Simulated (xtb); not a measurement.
# GFN2-xTB run of C2H6GeS (SMILES C[C](=S)[GeH3])

Wanted: energy and gradient of C2H6GeS. 

The calculation is run with xtb 6.7.1 later snapshot.

2 further runs of the same task are left out: 2 set aside as unsound or not needed.

**1. The molecule**

C2H6GeS: 10 atoms, total charge 0, spin state singlet. SMILES: `C[C](=S)[GeH3]`. Geometry: a GFN2-xTB relaxation, a rough one for these elements and not checked as a minimum.

Bond lengths: C1–C2 1.487 Å, C2–S3 1.625 Å, C2–Ge4 1.966 Å, C1–H5 1.090 Å, C1–H6 1.091 Å, C1–H7 1.091 Å, Ge4–H8 1.487 Å, Ge4–H9 1.496 Å, Ge4–H10 1.497 Å. Some angles: C1–C2–S3 121.3°, C1–C2–Ge4 119.0°, S3–C2–Ge4 119.7°, C2–C1–H5 111.1°, C2–C1–H6 110.3°, C2–C1–H7 110.0°, C2–Ge4–H8 109.7°, C2–Ge4–H9 109.4°, C2–Ge4–H10 109.4°, H5–C1–H6 109.3°.

**2. Energy and forces at GFN2-xTB**

Input file .CHRG:

```
0
```

Input file .UHF:

```
0
```

Input file struc.xyz:

```xyz
10
start
C     -0.32417000     1.22997000    -0.74634000
C     -0.38402000    -0.24123000    -0.53632000
S     -1.19314000    -1.20881000    -1.56078000
Ge     0.53249000    -1.01843000     1.01949000
H      0.23362000     1.71833000     0.05338000
H     -1.33115000     1.64627000    -0.79089000
H      0.15227000     1.45118000    -1.70244000
H      0.37761000    -2.49686000     1.00493000
H     -0.04322000    -0.44147000     2.27399000
H      1.97972000    -0.63894000     0.98499000
```

On the command line:

```
xtb struc.xyz --gfn 2 --grad > struc.out 2> xtb.err
```

What it wrote:

```text
* xtb version 6.7.1
[...]
          :  # basis functions                  34          :
[...]
          :  # electrons                        24          :
[...]
          :  Hamiltonian                  GFN2-xTB          :
[...]
          :  net charge                          0          :
          :  unpaired electrons                  0          :
[...]
   *** convergence criteria satisfied after 12 iterations ***
[...]
         ::                     SUMMARY                     ::
         :::::::::::::::::::::::::::::::::::::::::::::::::::::
         :: total energy             -12.463678304119 Eh    ::
         :: gradient norm              0.000671142241 Eh/a0 ::
         :: HOMO-LUMO gap              1.297102943709 eV    ::
         ::.................................................::
         :: SCC energy               -12.586782534338 Eh    ::
         :: -> isotropic ES            0.004027009626 Eh    ::
         :: -> anisotropic ES          0.000577125825 Eh    ::
         :: -> anisotropic XC          0.007817035680 Eh    ::
         :: -> dispersion             -0.006201873767 Eh    ::
         :: repulsion energy           0.123104230219 Eh    ::
         :: add. restraining           0.000000000000 Eh    ::
         :: total charge              -0.000000000000 e     ::
         :::::::::::::::::::::::::::::::::::::::::::::::::::::
[...]
        12        2.0000           -0.3548207              -9.6552 (HOMO)
        13                         -0.3071531              -8.3581 (LUMO)
[...]
     #   Z          covCN         q      C6AA      α(0)
     1   6          3.815    -0.106    22.518     6.754
     2   6          2.841     0.046    26.959     8.509
     3  16          1.149    -0.236   149.314    20.662
     4  32          3.834     0.093   169.799    23.385
     5   1          0.924     0.052     2.297     2.370
     6   1          0.924     0.073     2.055     2.242
     7   1          0.924     0.074     2.047     2.237
     8   1          0.941     0.016     2.789     2.611
     9   1          0.939    -0.005     3.141     2.771
    10   1          0.939    -0.006     3.158     2.778
[...]
     #   Z sym  total        # sym  WBO       # sym  WBO       # sym  WBO
 ---------------------------------------------------------------------------
     1   6      3.996 --     2      1.067     5      0.973     6      0.952
                             7      0.949
     2   6      3.927 --     3      1.847     1      1.067     4      0.868
     3  16      2.040 --     2      1.847
     4  32      3.549 --     2      0.868     8      0.863    10      0.859
                             9      0.859
     5   1      0.997 --     1      0.973
     6   1      0.995 --     1      0.952
     7   1      0.995 --     1      0.949
     8   1      1.000 --     4      0.863
     9   1      1.000 --     4      0.859
    10   1      1.000 --     4      0.859
 ---------------------------------------------------------------------------
[...]
molecular dipole:
                 x           y           z       tot (Debye)
 q only:        0.510       0.624       0.638
   full:        0.481       0.836       0.552       2.825
molecular quadrupole (traceless):
[...]
          | TOTAL ENERGY              -12.463678304119 Eh   |
          | GRADIENT NORM               0.000671142241 Eh/α |
          | HOMO-LUMO GAP               1.297102943709 eV   |
           -------------------------------------------------
[...]
```

Standard error:

```text
normal termination of xtb
```

Run time: 0.026 s. Hardware: 1 thread of Arm Neoverse V1, shared host.

**3. Outcome**

Level: GFN2-xTB.

| quantity | value |
| --- | --- |
| total energy | -12.46368 Eh |
| dipole moment | 2.83 D |
| HOMO energy | -9.66 eV |
| LUMO energy | -8.36 eV |
| HOMO–LUMO gap | 1.30 eV |
| dispersion energy | -16.28 kJ/mol |
| largest force on an atom | 0.020 eV/Å |
| mean polarisability (D4 model) | 74.3 bohr³ |

In words: Mulliken charges run from -0.24 on S3 to +0.09 on Ge4.
